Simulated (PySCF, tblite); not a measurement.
# C7H10BBr: geometry, infrared bands and NMR shifts

What infrared bands and NMR shifts should C7H10BBr (`C=C(BC)C(=C)/C=C/Br`) show?

Computed with tblite 0.8.0 and PySCF 2.14.0, with density-fitted response routines of our own, on a single molecule in the gas phase. Atoms count from 0, in the outputs and in this text.

## Step 1: Starting geometry

19 atoms, charge 0, multiplicity 1; geometry from: force field or distance geometry start.

Bonds of the start (Å): C0–C1 1.34, C1–B2 1.56, B2–C3 1.59, C1–C4 1.49, C4–C5 1.33, C4–C6 1.49, C6–C7 1.33, C7–Br8 1.91, C0–H9 1.09, C0–H10 1.07, B2–H11 1.19, C3–H12 1.13, C3–H13 1.11, C3–H14 1.11, C5–H15 1.08, C5–H16 1.08, C6–H17 1.09, C7–H18 1.09.

## Step 2: Optimising the geometry with GFN2-xTB

The job: settings as JSON, then the geometry in Å.

```
{"job": {"kind": "relax", "xc": "GFN2-xTB", "basis": "xTB"}, "charge": 0, "multiplicity": 1}
C      0.251100     1.850900     1.034300
C     -0.228400     0.690900     0.574700
B     -1.747600     0.533900     0.247400
C     -2.336700    -0.768800    -0.448800
C      0.702100    -0.457500     0.407500
C      0.555600    -1.543900     1.160900
C      1.813600    -0.400300    -0.587400
C      1.915800     0.544200    -1.518100
Br     3.367200     0.516600    -2.759600
H     -0.415300     2.705500     1.179800
H      1.289100     1.973000     1.272700
H     -2.486600     1.453100     0.410100
H     -2.248300    -1.634000     0.265100
H     -1.768800    -0.990900    -1.374900
H     -3.410100    -0.615600    -0.685200
H      1.224400    -2.389800     1.073900
H     -0.223000    -1.598000     1.911400
H      2.565900    -1.187000    -0.560000
H      1.170200     1.327200    -1.611200
```

Launch:

```console
OMP_NUM_THREADS=1 python probes_run.py task.json out
```

The driver reads the jobs from task.json and runs them one after another.

The log of the run:

```text
step      E/eV     max force
  0    -688.46898    1.150
  1    -688.53459    0.637
  2    -688.57690    0.537
  3    -688.59191    0.386
  4    -688.60179    0.210
  5    -688.60745    0.183
  6    -688.61196    0.168
  7    -688.61497    0.173
  8    -688.61677    0.097
  9    -688.61776    0.071
 10    -688.61850    0.065
 11    -688.61927    0.093
 12    -688.62000    0.075
 13    -688.62057    0.049
 14    -688.62100    0.052
 15    -688.62150    0.067
 16    -688.62219    0.085
 17    -688.62306    0.077
 18    -688.62387    0.069
 19    -688.62442    0.056
 20    -688.62480    0.048
 21    -688.62518    0.052
 22    -688.62563    0.063
 23    -688.62605    0.051
 24    -688.62639    0.051
 25    -688.62669    0.037
 26    -688.62701    0.046
 27    -688.62737    0.061
 28    -688.62776    0.060
 29    -688.62813    0.047
 30    -688.62847    0.042
 31    -688.62878    0.043
 32    -688.62902    0.036
 33    -688.62920    0.033
 34    -688.62935    0.026
 35    -688.62948    0.026
 36    -688.62960    0.026
 37    -688.62972    0.027
 38    -688.62984    0.028
 39    -688.62997    0.029
 40    -688.63011    0.029
 41    -688.63024    0.027
 42    -688.63035    0.026
 43    -688.63045    0.020
 44    -688.63054    0.030
 45    -688.63065    0.041
 46    -688.63076    0.040
 47    -688.63087    0.025
 48    -688.63096    0.025
 49    -688.63107    0.026
 50    -688.63122    0.045
 51    -688.63141    0.054
 52    -688.63163    0.046
 53    -688.63181    0.028
 54    -688.63196    0.025
 55    -688.63213    0.039
 56    -688.63236    0.042
 57    -688.63261    0.034
 58    -688.63280    0.028
 59    -688.63294    0.030
 60    -688.63307    0.031
 61    -688.63321    0.034
 62    -688.63335    0.035
 63    -688.63349    0.027
 64    -688.63363    0.029
 65    -688.63378    0.026
 66    -688.63392    0.025
 67    -688.63402    0.025
 68    -688.63412    0.021
 69    -688.63420    0.026
 70    -688.63428    0.018
 71    -688.63434    0.014
 72    -688.63437    0.013
 73    -688.63440    0.018
 74    -688.63447    0.024
 75    -688.63457    0.027
 76    -688.63467    0.028
 77    -688.63476    0.025
 78    -688.63485    0.025
 79    -688.63498    0.027
 80    -688.63516    0.031
 81    -688.63530    0.026
 82    -688.63540    0.021
 83    -688.63547    0.021
 84    -688.63558    0.028
 85    -688.63571    0.033
 86    -688.63586    0.025
 87    -688.63598    0.030
 88    -688.63613    0.040
 89    -688.63638    0.052
 90    -688.63677    0.064
 91    -688.63704    0.085
 92    -688.63759    0.041
 93    -688.63786    0.037
 94    -688.63817    0.056
 95    -688.63845    0.060
 96    -688.63897    0.056
 97    -688.63935    0.061
 98    -688.63968    0.097
 99    -688.64020    0.052
100    -688.64077    0.050
101    -688.64216    0.075
102    -688.64308    0.163
103    -688.64423    0.083
104    -688.64499    0.076
105    -688.64568    0.089
106    -688.64617    0.068
107    -688.64677    0.047
108    -688.64767    0.073
109    -688.64809    0.070
110    -688.64847    0.055
111    -688.64902    0.055
112    -688.64973    0.086
113    -688.65095    0.078
114    -688.65203    0.165
115    -688.65162    0.226
116    -688.65429    0.066
117    -688.65485    0.094
118    -688.65571    0.100
119    -688.65681    0.081
120    -688.65738    0.090
121    -688.65749    0.068
122    -688.65794    0.048
123    -688.65819    0.046
124    -688.65881    0.070
125    -688.65951    0.073
126    -688.66006    0.056
127    -688.66060    0.052
128    -688.66117    0.073
129    -688.66184    0.062
130    -688.66282    0.057
131    -688.66370    0.046
132    -688.66396    0.049
133    -688.66418    0.036
134    -688.66455    0.039
135    -688.66469    0.039
136    -688.66489    0.032
137    -688.66514    0.044
138    -688.66547    0.044
139    -688.66585    0.047
140    -688.66632    0.049
141    -688.66679    0.056
142    -688.66731    0.063
143    -688.66787    0.051
144    -688.66843    0.057
145    -688.66904    0.059
146    -688.66964    0.074
147    -688.67030    0.063
148    -688.67095    0.053
149    -688.67139    0.041
150    -688.67171    0.042
151    -688.67207    0.053
152    -688.67237    0.066
153    -688.67258    0.064
154    -688.67281    0.040
155    -688.67304    0.031
156    -688.67322    0.033
157    -688.67341    0.028
158    -688.67361    0.032
159    -688.67378    0.033
160    -688.67395    0.036
161    -688.67409    0.033
162    -688.67423    0.043
163    -688.67437    0.033
164    -688.67458    0.030
165    -688.67489    0.041
166    -688.67523    0.043
167    -688.67556    0.037
168    -688.67579    0.031
169    -688.67599    0.031
170    -688.67616    0.029
171    -688.67629    0.028
172    -688.67639    0.016
173    -688.67647    0.024
174    -688.67657    0.026
175    -688.67669    0.033
176    -688.67683    0.040
177    -688.67699    0.037
178    -688.67718    0.039
179    -688.67738    0.044
180    -688.67759    0.042
181    -688.67783    0.035
182    -688.67809    0.036
183    -688.67838    0.042
184    -688.67863    0.047
185    -688.67884    0.036
186    -688.67900    0.038
187    -688.67914    0.031
188    -688.67923    0.028
189    -688.67928    0.013
190    -688.67930    0.012
191    -688.67932    0.010
192    -688.67933    0.008
```

Along the way: (not every step is listed)

```csv
step,energy from step 0 (eV),largest force (eV/Å)
0,0.0000,1.1496
1,-0.0656,0.6369
2,-0.1079,0.5374
3,-0.1229,0.3861
4,-0.1328,0.2097
5,-0.1385,0.1835
6,-0.1430,0.1682
7,-0.1460,0.1728
8,-0.1478,0.0973
25,-0.1577,0.0366
42,-0.1614,0.0263
59,-0.1640,0.0297
76,-0.1657,0.0285
93,-0.1689,0.0369
110,-0.1795,0.0555
127,-0.1916,0.0517
144,-0.1994,0.0565
161,-0.2051,0.0325
178,-0.2082,0.0391
187,-0.2102,0.0311
188,-0.2102,0.0278
189,-0.2103,0.0135
190,-0.2103,0.0123
191,-0.2103,0.0103
192,-0.2104,0.0081
```

Distances of close pairs at the start and the end, largest changes first:

```csv
bond,before (Å),after (Å),change (Å)
C4–C6,1.493,1.454,-0.039
C3–H12,1.125,1.091,-0.034
C7–Br8,1.910,1.888,-0.022
C3–H13,1.109,1.087,-0.021
B2–C3,1.590,1.570,-0.020
C3–H14,1.110,1.090,-0.020
B2–H11,1.191,1.173,-0.018
C0–H9,1.093,1.077,-0.016
```

The next job starts from the end point, and lists it.

## Step 3: Vibrational analysis with GFN2-xTB

The job: settings as JSON, then the geometry in Å.

```
{"job": {"kind": "ir", "xc": "GFN2-xTB", "basis": "xTB"}, "charge": 0, "multiplicity": 1}
C      0.020405     1.576079     1.720865
C     -0.174885     0.679756     0.747230
B     -1.454879     0.705639    -0.143061
C     -1.984207    -0.584257    -0.865120
C      0.823224    -0.403520     0.570804
C      1.151342    -1.223654     1.572748
C      1.431718    -0.563470    -0.740040
C      1.225058     0.276807    -1.748394
Br     2.026220     0.051143    -3.442775
H     -0.681794     2.373326     1.900009
H      0.878464     1.538816     2.375749
H     -2.060596     1.706012    -0.233593
H     -2.961530    -0.852807    -0.462030
H     -1.341329    -1.456562    -0.773270
H     -2.153983    -0.400679    -1.926021
H      1.866384    -2.019679     1.446875
H      0.700715    -1.126956     2.545301
H      2.095995    -1.408604    -0.863061
H      0.583873     1.141862    -1.689679
```

The log of the run:

```text
mode    cm-1     km/mol
  1      41.9      0.13
  2      64.4      2.88
  3      83.6      0.56
  4      93.4      1.02
  5     120.3      0.05
  6     130.7      0.93
  7     171.5      0.69
  8     197.9      1.69
  9     288.3      0.13
 10     312.3      0.55
 11     364.4      1.28
 12     421.6      1.14
 13     506.2      2.15
 14     592.1      0.78
 15     626.7     11.67
 16     654.0      1.12
 17     703.0      0.91
 18     727.6      3.24
 19     742.8      0.68
 20     760.1      0.79
 21     825.8    134.70
 22     839.9     30.60
 23     884.6     26.29
 24     923.7     25.27
 25     935.3      7.63
 26     964.2      3.63
 27     978.8     17.96
 28    1026.6     21.49
 29    1125.1     62.06
 30    1186.6     22.01
 31    1196.6    124.14
 32    1269.8     18.37
 33    1302.9     36.60
 34    1384.5     38.65
 35    1398.2      5.48
 36    1414.0      2.11
 37    1481.4      1.69
 38    1490.1      6.44
 39    1620.3     49.64
 40    1628.9     27.97
 41    1644.5      2.57
 42    2618.8    129.19
 43    2991.2     24.99
 44    3011.1     15.81
 45    3035.9     33.46
 46    3066.2     11.33
 47    3073.8     25.90
 48    3085.4     30.28
 49    3100.7     17.27
 50    3112.7     34.63
 51    3134.4     29.67
```

The strongest bands and the atoms that carry them (share of the mass-weighted mode):

```csv
cm⁻¹,km/mol,atoms
826,134.7,"H12 25 %, B2 23 %, H11 18 %, C3 13 %"
1125,62.1,"H11 27 %, B2 21 %, C1 14 %"
1197,124.1,"B2 33 %, C1 19 %"
1303,36.6,"C4 48 %, C1 22 %, C6 11 %"
1384,38.6,"H12 32 %, H14 32 %, H13 19 %, C3 17 %"
1620,49.6,"C6 54 %, C7 39 %"
2619,129.2,H11 92 %
3113,34.6,H9 83 %
```

## Step 4: Shielding tensors: PBE0/pcSseg-1

Settings changed since step 3:

```diff
@@ -1,2 +1,2 @@
-{"job": {"kind": "ir", "xc": "GFN2-xTB", "basis": "xTB"}, "charge": 0, "multiplicity": 1}
+{"job": {"kind": "nmr", "xc": "PBE0", "basis": "pcSseg-1"}, "charge": 0, "multiplicity": 1}
 C      0.020405     1.576079     1.720865
```

Level: GIAO PBE0/pcSseg-1 NMR shielding, non-relativistic, gas phase.

The log of the run:

```text
coarse grid: 73496 points
cycle   1  E = -2870.6540191666  dE = -1.489e-01  |g| = 8.136e-01  |ddm| = 4.153e+00
cycle   2  E = -2870.6355100994  dE =  1.851e-02  |g| = 6.356e-01  |ddm| = 9.605e-01
cycle   3  E = -2870.7013873273  dE = -6.588e-02  |g| = 2.529e-01  |ddm| = 7.838e-01
cycle   4  E = -2870.7176572059  dE = -1.627e-02  |g| = 8.337e-02  |ddm| = 3.144e-01
cycle   5  E = -2870.7193170006  dE = -1.660e-03  |g| = 1.187e-02  |ddm| = 7.987e-02
cycle   6  E = -2870.7193486531  dE = -3.165e-05  |g| = 5.934e-03  |ddm| = 2.040e-02
cycle   7  E = -2870.7193573832  dE = -8.730e-06  |g| = 1.722e-03  |ddm| = 7.136e-03
final grid: 156464 points
cycle   8  E = -2870.7194057075  dE =  1.844e-06  |g| = 3.206e-03  |ddm| = 5.457e-03
cycle   9  E = -2870.7193978250  dE =  7.883e-06  |g| = 6.338e-03  |ddm| = 8.747e-03
cycle  10  E = -2870.7194084229  dE = -1.060e-05  |g| = 3.076e-04  |ddm| = 5.917e-03
cycle  11  E = -2870.7194084479  dE = -2.505e-08  |g| = 5.217e-05  |ddm| = 3.501e-04
cycle  12  E = -2870.7194084484  dE = -5.139e-10  |g| = 2.042e-05  |ddm| = 6.453e-05
converged SCF energy = -2870.7194084484

GIAO shielding tensors (ppm)
atom      isotropic    diamagn.    paramagn.     s11        s22        s33       span
  0 C       37.042     252.865    -215.823    -67.810     28.120    150.815    218.625
  1 C       21.418     259.062    -237.644    -90.947     -4.786    159.987    250.934
  2 B       22.462     191.557    -169.095    -50.089     -1.443    118.919    169.008
  3 C      171.408     252.521     -81.112    143.945    180.343    189.937     45.992
  4 C       26.549     258.740    -232.190    -83.088     14.994    147.742    230.830
  5 C       63.139     252.811    -189.672    -26.120     67.735    147.803    173.923
  6 C       38.498     251.555    -213.056    -67.301     53.714    129.082    196.383
  7 C       52.413     253.112    -200.699    -34.365     64.345    127.259    161.624
  8 Br    2089.575    3121.089   -1031.514   1571.814   1872.828   2824.084   1252.271
  9 H       25.451      30.695      -5.244     22.636     25.059     28.659      6.024
 10 H       25.011      31.590      -6.580     20.608     25.162     29.263      8.655
 11 H       24.396      31.156      -6.760     19.098     26.419     27.670      8.573
 12 H       30.965      28.890       2.075     26.740     28.339     37.815     11.076
 13 H       30.510      33.060      -2.550     26.926     30.413     34.190      7.264
 14 H       30.620      29.376       1.244     26.617     29.899     35.343      8.726
 15 H       26.339      31.218      -4.878     23.893     25.077     30.047      6.154
 16 H       26.328      32.187      -5.859     23.357     25.526     30.102      6.745
 17 H       24.678      32.163      -7.484     21.175     22.543     30.317      9.142
 18 H       26.099      31.356      -5.257     21.167     23.982     33.148     11.981
```

Run time: 2.7 min. Hardware: 1 thread of Intel Xeon at 2.50GHz, shared host; peak memory 1.1 GiB.

Shifts follow as δ = σ(reference) − σ, with reference shieldings (ppm) from runs at the same level and on the same kind of geometry: ¹H TMS 31.72, ¹³C TMS 186.9, ¹¹B BF3·OEt2 100.1, ⁷⁹Br HBr 2622. The references are single molecules in the gas phase. Atoms listed in one row are averaged.

```csv
atoms,environment,σ (ppm),δ (ppm),δ scaled to CDCl3
C1,fully substituted alkene carbon,21.4,165.5,159.6
C4,fully substituted alkene carbon,26.5,160.4,154.6
C0,terminal =CH2 carbon,37.0,149.9,144.4
C6,alkene CH,38.5,148.4,142.9
C7,alkene CH,52.4,134.5,114.5
C5,terminal =CH2 carbon,63.1,123.8,118.9
C3,methyl carbon bonded to B,171.4,15.5,13.2
H11,hydrogen on a boron bonded to 2 C,24.40,7.32,–
H17,hydrogen on an alkene CH,24.68,7.04,6.74
H10,hydrogen on a terminal =CH2 carbon,25.01,6.71,6.43
H9,hydrogen on a terminal =CH2 carbon,25.45,6.27,6.01
H18,hydrogen on an alkene CH,26.10,5.62,5.40
H16,hydrogen on a terminal =CH2 carbon,26.33,5.39,5.19
H15,hydrogen on a terminal =CH2 carbon,26.34,5.38,5.18
"H12, H13, H14",hydrogen on a methyl carbon bonded to B,30.70,1.02,1.07
B2,"boron bonded to 2 C, H",22.5,77.6,–
Br8,bromine bonded to C,2090,532,–
```

The scaled column applies a straight-line fit of computed shieldings to shifts measured in CDCl3, with any fitted terms for Cl, Br or S neighbours (root-mean-square error 0.16 ppm for H, 1.9 ppm for C).

The run also stored atomic charges by several schemes (e):

```csv
atoms,Mulliken,IAO,Hirshfeld,ESP fit
C0,-0.04,-0.24,-0.06,-0.36
C1,-0.46,-0.13,-0.06,-0.17
B2,0.35,0.15,0.16,0.51
C3,-0.51,-0.57,-0.20,-0.62
C4,-0.26,0.02,0.01,0.29
C5,-0.02,-0.32,-0.09,-0.61
C6,0.04,-0.14,-0.05,-0.09
C7,-0.14,-0.22,-0.04,-0.35
Br8,-0.09,0.02,-0.02,-0.02
```

Mayer bond orders: C0–C1 1.92, C1–B2 0.96, B2–C3 1.07, C1–C4 1.01, C4–C5 1.89, C4–C6 1.11, C6–C7 1.73, C7–Br8 1.06.

## Step 5: Summary of results

| quantity | value |
| --- | --- |
| strongest single infrared mode (GFN2-xTB) | 826 cm⁻¹, 135 km/mol |
| zero-point energy (GFN2-xTB) | 90.6 kcal/mol |
| ¹³C shifts against TMS (PBE0/pcSseg-1) | 165.5, 160.4, 149.9, 148.4, 134.5, 123.8, 15.5 ppm |
| ¹H shifts against TMS (PBE0/pcSseg-1, means over atoms taken as alike) | 7.32, 7.04, 6.71, 6.27, 5.62, 5.39, 5.38, 1.02 ppm |
| ¹¹B shifts against BF3·OEt2 (PBE0/pcSseg-1) | 77.6 ppm |
| ⁷⁹Br shifts against HBr (PBE0/pcSseg-1) | 532 ppm |

**Reading.** Relaxing lowered the energy by 0.210 eV in 192 steps; the close pair that moved most is C4–C6, from 1.493 to 1.454 Å. No mode is imaginary among the 51: a minimum at this level. The strongest single mode, at 826 cm⁻¹, is spread over several atoms, H12, B2, H11, C3 among them. GFN2-xTB is a fitted tight-binding method: band positions and strengths are rough. Its intensities can rank the bands wrongly. C7 stands next to heavy halogen, whose spin-orbit shielding this run leaves out, so the computed shift lies too far downfield, most of all for carbon beside Br or I. At PBE0/pcSseg-1: The widest tensor belongs to Br8: span 1252 ppm, with a paramagnetic part of -1032 ppm. Spin-orbit coupling is left out, which matters for shieldings and couplings at and beside the heavy atoms.
